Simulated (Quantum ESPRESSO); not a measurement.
# NiO2 (P-3m1) in Quantum ESPRESSO: a series of runs

One crystal, NiO2, is run at these levels: PBEsol; tasks: band structure.

Everything below comes from runs of Quantum ESPRESSO 7.5. Logs are shortened: lines on timing, memory, paths and dates and some standing lists are left out, and cuts for length are marked.

**1. The crystal as given**

The structure is trigonal, space group P-3m1 (No. 164). The conventional cell has a = 2.799 Å, b = 2.799 Å, c = 4.618 Å, α = 90.00°, β = 90.00°, γ = 120.00°. Ni (site symmetry -3m) has 6 O at 1.88 Å as nearest neighbours. O (site symmetry 3m) is surrounded by 3 Ni at 1.88 Å.

The cell comes from a database or a generator and needn't be the stable form of this composition.

**2. Band structure, PBEsol, collinear spin, ferromagnetic start**

pw.in reads:

```
&CONTROL
  calculation = 'scf'
  prefix = 'pwscf'
  outdir = './tmp'
  pseudo_dir = './pseudo'
  tprnfor = .true.
  tstress = .true.
  disk_io = 'low'
/
&SYSTEM
  ibrav = 0
  celldm(1) = 8
  nat = 3
  ntyp = 2
  ecutwfc = 45
  ecutrho = 360
  nbnd = 25
  occupations = 'smearing'
  smearing = 'fd'
  degauss = 0.00367493
  nspin = 2
  starting_magnetization(1) = 0.0556
  starting_magnetization(2) = 0
/
&ELECTRONS
  conv_thr = 6d-10
  electron_maxstep = 120
  mixing_beta = 0.3
/
ATOMIC_SPECIES
Ni    58.6934 ni_pbesol_v1.4.uspp.F.UPF
O     15.9990 o_pbesol_v1.2.uspp.F.UPF
CELL_PARAMETERS alat
  0.6611164009274   0.0000000000000   0.0000000000000
 -0.3305582004637   0.5725435980756   0.0000000000000
  0.0000000000000   0.0000000000000   1.0909088923442
ATOMIC_POSITIONS crystal
Ni     0.0000000000    0.0000000000    0.5000000000
O      0.3333333333    0.6666666667    0.2939610000
O      0.6666666667    0.3333333333    0.7060390000
K_POINTS automatic
11 11 6 0 0 0
```

bands.in reads:

```
&CONTROL
  calculation = 'bands'
  prefix = 'pwscf'
  outdir = './tmp'
  pseudo_dir = './pseudo'
  disk_io = 'low'
  verbosity = 'high'
/
&SYSTEM
  ibrav = 0
  celldm(1) = 8
  nat = 3
  ntyp = 2
  ecutwfc = 45
  ecutrho = 360
  nbnd = 25
  occupations = 'smearing'
  smearing = 'fd'
  degauss = 0.00367493
  nspin = 2
  starting_magnetization(1) = 0.0556
  starting_magnetization(2) = 0
/
&ELECTRONS
  conv_thr = 1d-08
  electron_maxstep = 120
  mixing_beta = 0.3
  diago_full_acc = .true.
  startingwfc = 'random'
/
ATOMIC_SPECIES
Ni    58.6934 ni_pbesol_v1.4.uspp.F.UPF
O     15.9990 o_pbesol_v1.2.uspp.F.UPF
CELL_PARAMETERS alat
  0.6611164009274   0.0000000000000   0.0000000000000
 -0.3305582004637   0.5725435980756   0.0000000000000
  0.0000000000000   0.0000000000000   1.0909088923442
ATOMIC_POSITIONS crystal
Ni     0.0000000000    0.0000000000    0.5000000000
O      0.3333333333    0.6666666667    0.2939610000
O      0.6666666667    0.3333333333    0.7060390000
K_POINTS crystal
60
 0.0000000000  0.0000000000  0.0000000000 1
 0.0625000000  0.0000000000  0.0000000000 1
 0.1250000000  0.0000000000  0.0000000000 1
 0.1875000000  0.0000000000  0.0000000000 1
 0.2500000000  0.0000000000  0.0000000000 1
 0.3125000000  0.0000000000  0.0000000000 1
 0.3750000000  0.0000000000  0.0000000000 1
 0.4375000000  0.0000000000  0.0000000000 1
 0.5000000000  0.0000000000  0.0000000000 1
 0.4583333333  0.0833333333  0.0000000000 1
 0.4166666667  0.1666666667  0.0000000000 1
 0.3750000000  0.2500000000  0.0000000000 1
 0.3333333333  0.3333333333  0.0000000000 1
 0.2962962963  0.2962962963  0.0000000000 1
 0.2592592593  0.2592592593  0.0000000000 1
 0.2222222222  0.2222222222  0.0000000000 1
 0.1851851852  0.1851851852  0.0000000000 1
 0.1481481481  0.1481481481  0.0000000000 1
 0.1111111111  0.1111111111  0.0000000000 1
 0.0740740741  0.0740740741  0.0000000000 1
 0.0370370370  0.0370370370  0.0000000000 1
 0.0000000000  0.0000000000  0.0000000000 1
 0.0000000000  0.0000000000  0.1250000000 1
 0.0000000000  0.0000000000  0.2500000000 1
 0.0000000000  0.0000000000  0.3750000000 1
 0.0000000000  0.0000000000  0.5000000000 1
 0.0625000000  0.0000000000  0.5000000000 1
 0.1250000000  0.0000000000  0.5000000000 1
 0.1875000000  0.0000000000  0.5000000000 1
 0.2500000000  0.0000000000  0.5000000000 1
 0.3125000000  0.0000000000  0.5000000000 1
 0.3750000000  0.0000000000  0.5000000000 1
 0.4375000000  0.0000000000  0.5000000000 1
 0.5000000000  0.0000000000  0.5000000000 1
 0.4666666667  0.0666666667  0.5000000000 1
 0.4333333333  0.1333333333  0.5000000000 1
 0.4000000000  0.2000000000  0.5000000000 1
 0.3666666667  0.2666666667  0.5000000000 1
 0.3333333333  0.3333333333  0.5000000000 1
 0.3030303030  0.3030303030  0.5000000000 1
 0.2727272727  0.2727272727  0.5000000000 1
 0.2424242424  0.2424242424  0.5000000000 1
 0.2121212121  0.2121212121  0.5000000000 1
 0.1818181818  0.1818181818  0.5000000000 1
 0.1515151515  0.1515151515  0.5000000000 1
 0.1212121212  0.1212121212  0.5000000000 1
 0.0909090909  0.0909090909  0.5000000000 1
 0.0606060606  0.0606060606  0.5000000000 1
 0.0303030303  0.0303030303  0.5000000000 1
 0.0000000000  0.0000000000  0.5000000000 1
 0.5000000000  0.0000000000  0.5000000000 1
 0.5000000000  0.0000000000  0.3750000000 1
 0.5000000000  0.0000000000  0.2500000000 1
 0.5000000000  0.0000000000  0.1250000000 1
 0.5000000000  0.0000000000  0.0000000000 1
 0.3333333333  0.3333333333  0.0000000000 1
 0.3333333333  0.3333333333  0.1250000000 1
 0.3333333333  0.3333333333  0.2500000000 1
 0.3333333333  0.3333333333  0.3750000000 1
 0.3333333333  0.3333333333  0.5000000000 1
```

Potentials or basis: GBRV 1.5 PBEsol.

The run is started by

```
$ OMP_NUM_THREADS=1 mpirun -n 2 pw.x -nk 2 -in pw.in > pw.out
$ OMP_NUM_THREADS=1 mpirun -n 2 pw.x -nk 2 -in bands.in > bands.out
```

pw.out:

```text
This program is part of the open-source Quantum ESPRESSO suite
     for quantum simulation of materials; please cite
         "P. Giannozzi et al., J. Phys.:Condens. Matter 21 395502 (2009);
         "P. Giannozzi et al., J. Phys.:Condens. Matter 29 465901 (2017);
         "P. Giannozzi et al., J. Chem. Phys. 152 154105 (2020);
     in publications or presentations arising from this work. More details at

     Message from routine setup:
     using ibrav=0 with symmetry is DISCOURAGED, use correct ibrav instead

     K-points division:     npool     =       2
     Subspace diagonalization in iterative solution of the eigenvalue problem:
     a serial algorithm will be used

     G-vector sticks info
     --------------------
     sticks:   dense  smooth     PW     G-vecs:    dense   smooth      PW
     Sum         685     349    109                24377     8677    1521

     Using Slab Decomposition

     bravais-lattice index     =            0
     lattice parameter (alat)  =       8.0000  a.u.
     unit-cell volume          =     211.4194 (a.u.)^3
     number of atoms/cell      =            3
     number of atomic types    =            2
     number of electrons       =        30.00
     number of Kohn-Sham states=           25
     kinetic-energy cutoff     =      45.0000  Ry
     charge density cutoff     =     360.0000  Ry
     scf convergence threshold =      6.0E-10
     mixing beta               =       0.3000
     number of iterations used =            8  plain     mixing
     Exchange-correlation= SLA  PW   PSX  PSC
                           (   1   4  10   8   0   0   0)

     celldm(1)=   8.000000  celldm(2)=   0.000000  celldm(3)=   0.000000
     celldm(4)=   0.000000  celldm(5)=   0.000000  celldm(6)=   0.000000

     crystal axes: (cart. coord. in units of alat)
               a(1) = (   0.661116   0.000000   0.000000 )
               a(2) = (  -0.330558   0.572544   0.000000 )
               a(3) = (   0.000000   0.000000   1.090909 )

     reciprocal axes: (cart. coord. in units 2 pi/alat)
               b(1) = (  1.512593  0.873296 -0.000000 )
               b(2) = (  0.000000  1.746592  0.000000 )
               b(3) = (  0.000000 -0.000000  0.916667 )

     PseudoPot. # 1 for Ni read from file:
     ni_pbesol_v1.4.uspp.F.UPF
     Pseudo is Ultrasoft + core correction, Zval = 18.0
     Generated by new atomic code, or converted to UPF format
     Using radial grid of  865 points,  6 beta functions with:
                l(1) =   0
                l(2) =   0
                l(3) =   1
                l(4) =   1
                l(5) =   2
                l(6) =   2
     Q(r) pseudized with 10 coefficients,  rinner =    0.980   0.980   0.980
                                                       0.980   0.980

     PseudoPot. # 2 for O  read from file:
     o_pbesol_v1.2.uspp.F.UPF
     Pseudo is Ultrasoft + core correction, Zval =  6.0
     Generated by new atomic code, or converted to UPF format
     Using radial grid of  737 points,  5 beta functions with:
                l(1) =   0
                l(2) =   0
                l(3) =   1
                l(4) =   1
                l(5) =   2
     Q(r) pseudized with  8 coefficients,  rinner =    0.900   0.900   0.900
                                                       0.900   0.900

     atomic species   valence    mass     pseudopotential
     Ni               18.00    58.69340     Ni( 1.00)
     O                 6.00    15.99900     O ( 1.00)

     Starting magnetic structure
     atomic species   magnetization
     Ni              0.056
     O               0.000

     12 Sym. Ops., with inversion, found

   Cartesian axes

     site n.     atom                  positions (alat units)
         1        Ni     tau(   1) = (   0.0000000   0.0000000   0.5454544  )
         2        O      tau(   2) = (  -0.0000000   0.3816957   0.3206847  )
         3        O      tau(   3) = (   0.3305582   0.1908479   0.7702242  )

     number of k points=    84  Fermi-Dirac smearing, width (Ry)=  0.0037
                       cart. coord. in units 2pi/alat
        k(    1) = (   0.0000000   0.0000000   0.0000000), wk =   0.0013774
        k(    2) = (   0.0000000   0.0000000   0.1527778), wk =   0.0027548
        k(    3) = (   0.0000000   0.0000000   0.3055556), wk =   0.0027548
        k(    4) = (   0.0000000   0.0000000  -0.4583334), wk =   0.0013774
        k(    5) = (   0.0000000   0.1587811   0.0000000), wk =   0.0082645
        k(    6) = (   0.0000000   0.1587811   0.1527778), wk =   0.0082645
[... 76 lines left out ...]
        k(   83) = (  -0.2750169   0.7939054  -0.1527778), wk =   0.0165289
        k(   84) = (  -0.2750169   0.7939054  -0.3055556), wk =   0.0165289

     Dense  grid:    24377 G-vectors     FFT dimensions: (  32,  32,  54)

     Smooth grid:     8677 G-vectors     FFT dimensions: (  24,  24,  40)

     Check: negative core charge=   -0.000004
     Generating pointlists ...
     new r_m :   0.1827 (alat units)  1.4618 (a.u.) for type    1
     new r_m :   0.1827 (alat units)  1.4618 (a.u.) for type    2

     Initial potential from superposition of free atoms

     starting charge      28.0000, renormalised to      30.0000
     Starting wfcs are   21 randomized atomic wfcs +    4 random wfcs

     Self-consistent Calculation

     iteration #  1     ecut=    45.00 Ry     beta= 0.30
     Davidson diagonalization with overlap
     ethr =  1.00E-02,  avg # of iterations =  5.7

     total energy              =    -396.16285707 Ry
     estimated scf accuracy    <      32.92829631 Ry

     total magnetization       =     0.39 Bohr mag/cell
     absolute magnetization    =     0.44 Bohr mag/cell

     iteration #  2     ecut=    45.00 Ry     beta= 0.30
     Davidson diagonalization with overlap
     ethr =  1.00E-02,  avg # of iterations =  3.0

     total energy              =    -406.47769735 Ry
     estimated scf accuracy    <      18.13063586 Ry

     total magnetization       =     0.03 Bohr mag/cell
     absolute magnetization    =     0.04 Bohr mag/cell

     iteration #  3     ecut=    45.00 Ry     beta= 0.30
     Davidson diagonalization with overlap
     ethr =  1.00E-02,  avg # of iterations =  2.0

     total energy              =    -406.99854067 Ry
     estimated scf accuracy    <       1.84619985 Ry

     total magnetization       =     0.02 Bohr mag/cell
     absolute magnetization    =     0.19 Bohr mag/cell
[... 105 lines left out ...]
     total energy              =    -407.41707239 Ry
     estimated scf accuracy    <          9.3E-09 Ry

     total magnetization       =    -0.00 Bohr mag/cell
     absolute magnetization    =     0.00 Bohr mag/cell

     iteration # 15     ecut=    45.00 Ry     beta= 0.30
     Davidson diagonalization with overlap
     ethr =  3.11E-11,  avg # of iterations =  2.0

     total energy              =    -407.41707240 Ry
     estimated scf accuracy    <          7.1E-10 Ry

     total magnetization       =    -0.00 Bohr mag/cell
     absolute magnetization    =     0.00 Bohr mag/cell

     iteration # 16     ecut=    45.00 Ry     beta= 0.30
     Davidson diagonalization with overlap
     ethr =  2.35E-12,  avg # of iterations =  2.0

     Magnetic moment per site  (integrated on atomic sphere of radius R)
     atom   1 (R=0.183)  charge= 15.0746  magn= -0.0000
     atom   2 (R=0.183)  charge=  5.0774  magn= -0.0000
     atom   3 (R=0.183)  charge=  5.0774  magn= -0.0000

     End of self-consistent calculation

     Number of k-points >= 100: set verbosity='high' to print the bands.

     the Fermi energy is     7.5599 ev

!    total energy              =    -407.41707242 Ry
     estimated scf accuracy    <          3.5E-10 Ry
     smearing contrib. (-TS)   =      -0.00000034 Ry
     internal energy E=F+TS    =    -407.41707208 Ry

     The total energy is F=E-TS. E is the sum of the following terms:
     one-electron contribution =    -353.82605476 Ry
     hartree contribution      =     189.26887836 Ry
     xc contribution           =     -49.23987572 Ry
     ewald contribution        =    -193.62001996 Ry

     total magnetization       =    -0.00 Bohr mag/cell
     absolute magnetization    =     0.00 Bohr mag/cell

     convergence has been achieved in  16 iterations

     Forces acting on atoms (cartesian axes, Ry/au):

     atom    1 type  1   force =     0.00000000   -0.00000000    0.00000000
     atom    2 type  2   force =    -0.00000000   -0.00000000    0.01611155
     atom    3 type  2   force =    -0.00000000   -0.00000000   -0.01611155

     Total force =     0.022785     Total SCF correction =     0.000002

     Computing stress (Cartesian axis) and pressure

          total   stress  (Ry/bohr**3)                   (kbar)     P=      -41.43
  -0.00029181   0.00000000   0.00000000          -42.93        0.00        0.00
   0.00000000  -0.00029181   0.00000000            0.00      -42.93        0.00
   0.00000000   0.00000000  -0.00026122            0.00        0.00      -38.43

=------------------------------------------------------------------------------=
   JOB DONE.
=------------------------------------------------------------------------------=
```

Run time: 39 s. Hardware: 2 MPI ranks of Intel Xeon 6975P-C (Granite Rapids), shared host; peak memory 0.26 GiB.

Results:

```
Free energy                                           : -5543.1917 eV
Pressure                                              : -4.1 GPa
Largest force                                         : 0.414 eV/Å
Band gap on the k mesh                                : 0.92 eV, indirect (least direct gap 1.18 eV)
Band gap along the path                               : 1.08 eV, indirect (least direct gap 1.37 eV)
Net moment                                            : 0.00 μB per cell
Absolute moment                                       : 0.00 μB per cell
Valence electrons inside the program's atomic spheres : Ni 15.07; O 5.08
```

Forces in eV/Å, atoms in the order of the input:
```
Ni   0.000  0.000  0.000
O    0.000  0.000  0.414
O    0.000  0.000 -0.414
```

Levels at the corners of the path, in eV from the valence-band top:
Spin up:
| point | band 13 | band 14 | band 15 | band 16 | band 17 | band 18 |
| --- | --- | --- | --- | --- | --- | --- |
| Γ | -1.08 | -0.76 | -0.43 | 2.21 | 2.21 | 7.59 |
| M | -1.73 | -1.66 | -1.02 | 1.58 | 2.16 | 12.34 |
| K | -1.82 | -0.73 | -0.73 | 1.32 | 1.32 | 13.87 |
| Γ | -1.08 | -0.76 | -0.43 | 2.21 | 2.21 | 7.59 |
| A | -1.12 | -1.12 | -0.12 | 2.25 | 2.25 | 9.67 |
| L | -1.69 | -1.58 | -1.10 | 1.59 | 2.07 | 11.62 |
| H | -1.81 | -0.84 | -0.84 | 1.62 | 1.62 | 13.53 |
| A | -1.12 | -1.12 | -0.12 | 2.25 | 2.25 | 9.67 |
| L | -1.69 | -1.58 | -1.10 | 1.59 | 2.07 | 11.62 |
| M | -1.73 | -1.66 | -1.02 | 1.58 | 2.16 | 12.34 |
| K | -1.82 | -0.73 | -0.73 | 1.32 | 1.32 | 13.87 |
| H | -1.81 | -0.84 | -0.84 | 1.62 | 1.62 | 13.53 |
Spin down:
```
point  band 12  band 13  band 14  band 15  band 16  band 17  band 18  band 19
    Γ    -1.08    -1.08    -0.76    -0.43     2.21     2.21     7.59    10.93
    M    -2.20    -1.73    -1.66    -1.02     1.58     2.16    12.34    13.21
    K    -2.75    -1.82    -0.73    -0.73     1.32     1.32    13.87    14.74
    Γ    -1.08    -1.08    -0.76    -0.43     2.21     2.21     7.59    10.93
    A    -2.06    -1.12    -1.12    -0.12     2.25     2.25     9.67     9.83
    L    -1.73    -1.69    -1.58    -1.10     1.59     2.07    11.62    12.75
    H    -3.02    -1.81    -0.84    -0.84     1.62     1.62    13.53    14.64
    A    -2.06    -1.12    -1.12    -0.12     2.25     2.25     9.67     9.83
    L    -1.73    -1.69    -1.58    -1.10     1.59     2.07    11.62    12.75
    M    -2.20    -1.73    -1.66    -1.02     1.58     2.16    12.34    13.21
    K    -2.75    -1.82    -0.73    -0.73     1.32     1.32    13.87    14.74
    H    -3.02    -1.81    -0.84    -0.84     1.62     1.62    13.53    14.64
```

PBEsol gaps usually lie below the measured ones, often by a third to a half.

[end of part 1 of 2]
